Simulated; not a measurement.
# CH₄ClFGeO, SMILES [OH][GeH]([F])[CH2]Cl: a single point in a Gaussian basis

Program: the DFT code, driven from Python.

The script, `energy.py`:
```python
import dft as az
import numpy as np
import pandas as pd

GEOMETRY = '''
O     1.02750    1.65960    0.19490
Ge    0.83490   -0.07240   -0.00040
F     1.48350   -0.85830    1.40070
C    -0.96080   -0.54910   -0.18230
Cl   -1.71660    0.21950   -1.63690
H     0.44990    1.92990    0.99230
H     1.63850   -0.51940   -1.26050
H    -1.08140   -1.64380   -0.28970
H    -1.58700   -0.21220    0.76470
'''

ch4clfgeo = az.Crystal.molecule()
for line in GEOMETRY.strip().splitlines():
    symbol, *xyz = line.split()
    ch4clfgeo = ch4clfgeo.atom(symbol, [float(v) for v in xyz])

base = (
    ch4clfgeo.calculation()
    .basis(gaussian='def2-SVPD')
    .functional('hf')
    .charge(-1)
    .forces()
)
outcome = base.run()
rep = outcome.report

print(f'E = {rep["free_energy_ev"]:.6f} eV = {rep["free_energy_ev"] / 27.211386246:.7f} Ha')
print('converged:', rep['converged'], ' doubts:', rep['published_state_doubts'] or 'none')

state = rep['mean_field']['state']
print(f'mean field: {state["energy"]["hartree"]:.7f} Ha, <S^2> = {abs(state["spin_squared"]):.4f}, stability: {state.get("stability", {}).get("kind")}')

symbols = [site.symbol for site in ch4clfgeo.cartesian_sites]
forces = np.array(rep['forces_ev_ang'])
print('largest force', round(float(np.linalg.norm(forces, axis=1).max()), 4), 'eV/A, rms', round(float(np.sqrt((forces ** 2).mean())), 4))

charges = rep['charge_distribution']
table = pd.DataFrame({'atom': symbols, 'mulliken': charges['mulliken_charges_e'], 'lowdin': charges['lowdin_charges_e']})
print(table.round(3).to_string())
print('dipole (e A):', np.round(charges['dipole_moment_e_ang'], 4) + 0.0)
```

Output of `python energy.py`:
```text
E = -74798.414386 eV = -2748.7910285 Ha
converged: True  doubts: none
mean field: -2748.7910285 Ha, <S^2> = 0.7500, stability: minimum
largest force 4.3136 eV/A, rms 1.2841
  atom  mulliken  lowdin
0    O    -1.244  -0.158
1   Ge     1.031   0.189
2    F    -0.615  -0.271
3    C    -0.703  -0.514
4   Cl    -0.535   0.508
5    H     0.534  -0.350
6    H    -0.225  -0.051
7    H     0.187  -0.204
8    H     0.571  -0.150
dipole (e A): [-0.0923 -0.849  -0.9441]
```

The input holds a mistake (the net charge is wrong for this system), so what it prints is no property of CH4ClFGeO. The geometry is a force-field or estimated start, not a minimum of this method, and the basis set is short of its limit. The Löwdin charges here are taken after orthogonalising the functions within each atom; they differ from plain Löwdin charges, and their signs can be unphysical. An ion's dipole depends on the origin; the program takes it about the centre of nuclear charge. Mulliken charges are unreliable in a basis with diffuse functions. The whole script took 42 s on 1 thread of Arm Neoverse V1 (shared host), peak memory 0.62 GiB.
